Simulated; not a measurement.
# F₂H₄SSi₂ (built from SMILES F[Si](F)([SiH3])S; bonds differ from it in a structure shown): search for a transition state

Is there a first-order saddle for this 1,2-elimination, which should form Si2–H4 and break Si1–Si2, S3–H4, and which two structures does it connect?

Method: PBE0-D4, def2-SVP first, then def2-TZVP; program: unnamed code, Gaussian basis.

115 further runs of the same task are left out: 1 that didn't finish, 114 set aside as unsound or not needed. Runs told in other sessions of the task aren't counted.

## (1) Starting geometry

The guess: 9 atoms, charge 0, spin multiplicity 1.

Atoms are counted from 1 here; the program's logs count them from 0.

Bond lengths: Si1–Si2 2.343 Å, Si1–S3 2.059 Å, Si1–F5 1.598 Å, Si1–F6 1.598 Å, Si2–H4 1.719 Å, Si2–H7 1.476 Å, Si2–H8 1.484 Å, Si2–H9 1.477 Å. Angles: Si2–Si1–S3 84.9°, Si2–Si1–F5 119.0°, Si2–Si1–F6 118.9°, S3–Si1–F5 118.4°, S3–Si1–F6 118.4°, F5–Si1–F6 98.8°, Si1–Si2–H4 87.3°, Si1–Si2–H7 91.9°, Si1–Si2–H8 117.1°, Si1–Si2–H9 92.0°, H4–Si2–H7 79.5°, H4–Si2–H8 155.6°, H4–Si2–H9 79.6°, H7–Si2–H8 98.5°, H7–Si2–H9 158.5°, H8–Si2–H9 98.5°.

Geometry (Å):

| atom | x (Å) | y (Å) | z (Å) |
| --- | --- | --- | --- |
| Si1 | -0.8617 | 0.3603 | 0.8160 |
| Si2 | 0.8710 | -0.5315 | -0.4853 |
| S3 | -1.2592 | 1.5195 | -0.8381 |
| H4 | 0.3652 | 0.5295 | -1.7396 |
| F5 | -2.0074 | -0.6141 | 1.3549 |
| F6 | -0.4972 | 1.0936 | 2.1882 |
| H7 | 1.7378 | 0.6333 | -0.2172 |
| H8 | 1.7143 | -1.5811 | 0.1395 |
| H9 | -0.0627 | -1.4095 | -1.2184 |

Distances that are to change: Si2–H4 1.72 Å, Si1–Si2 2.34 Å, S3–H4 2.11 Å.

## (2) Relaxing the guess with the reacting distances held

File hold/in.yaml:

```yaml
crystal:
  periodic: [false, false, false]
  atoms:
    - {symbol: Si, position_ang: [-0.861700, 0.360300, 0.816000]}
    - {symbol: Si, position_ang: [0.871000, -0.531500, -0.485300]}
    - {symbol: S, position_ang: [-1.259200, 1.519500, -0.838100]}
    - {symbol: H, position_ang: [0.365200, 0.529500, -1.739600]}
    - {symbol: F, position_ang: [-2.007400, -0.614100, 1.354900]}
    - {symbol: F, position_ang: [-0.497200, 1.093600, 2.188200]}
    - {symbol: H, position_ang: [1.737800, 0.633300, -0.217200]}
    - {symbol: H, position_ang: [1.714300, -1.581100, 0.139500]}
    - {symbol: H, position_ang: [-0.062700, -1.409500, -1.218400]}
basis:
  gaussian: {orbitals: def2-SVP}
hamiltonian: {xc: pbe0, dispersion: d4}
relax: {f_tol: 0.04, max_steps: 150, escape_saddle: false, constraints: [{distance: [1, 3]}, {distance: [0, 1]}, {distance: [2, 3]}]}
```

The run is started by

```sh
> dft run in.yaml --threads 4 --pin off --events-out ev --progress --plain --max-ram 9574MiB
```

Further steps of the session: A starting Hessian; Saddle search in the small basis; Saddle search in triple zeta; Checking the order of the point; Relaxing after a step of 0.30 Å one way along the mode; Relaxing after a step of 0.30 Å the other way along the mode.

Before running it: what results should come out? Wanted: imaginary mode; barrier from the start side; barrier from the end side; energy of the step; pairs that change; zero-point energy at the saddle.

**Answer**, as computed:

```
                       quantity                                                     value
                 imaginary mode                                                 288i cm⁻¹
    barrier from the start side                                             52.6 kcal/mol
      barrier from the end side                                             32.7 kcal/mol
             energy of the step                                            +19.9 kcal/mol
              pairs that change  Si2–S3 formed, H4–H7 formed, Si2–H7 broken, S3–H4 broken
zero-point energy at the saddle                                                  1.076 eV
```

**Reading.** One imaginary mode, 288i cm⁻¹, makes this a first-order saddle. The two relaxations don't end on the planned structures: the search found another step. At PBE0-D4/def2-TZVP the electronic barrier is 52.6 kcal/mol, about 89 kT at 298 K, and the step runs 19.9 kcal/mol uphill. A step off the saddle overshot and began above it in energy, so the link to its end is likely but not proven.

Cost: 122 of the runs behind this (inputs of 2 to 9 atoms) took 0.05 s to 2.3 min of wall time each (median 3.2 s), on 4 threads of Arm Neoverse V2. Of these: PBE0-D4/def2-SVP (5 runs, 9 atoms), 1.1 to 45 s each; PBE0-D4/def2-TZVPP (5 runs, 2 to 9 atoms), 0.1 to 3.3 s each; PBE0-D4/def2-TZVP relaxation (2 runs, 2 to 7 atoms), 0.1 to 11 s each; PBE0-D4/def2-TZVP (2 runs, 9 atoms), 66 to 78 s each; PBE0-D4/def2-TZVP vibrational analysis (5 runs, 2 to 9 atoms), 0.2 s to 2 min each. Each time covers all that its run computed. The hosts were shared, so the times are rough. The program was a development build.
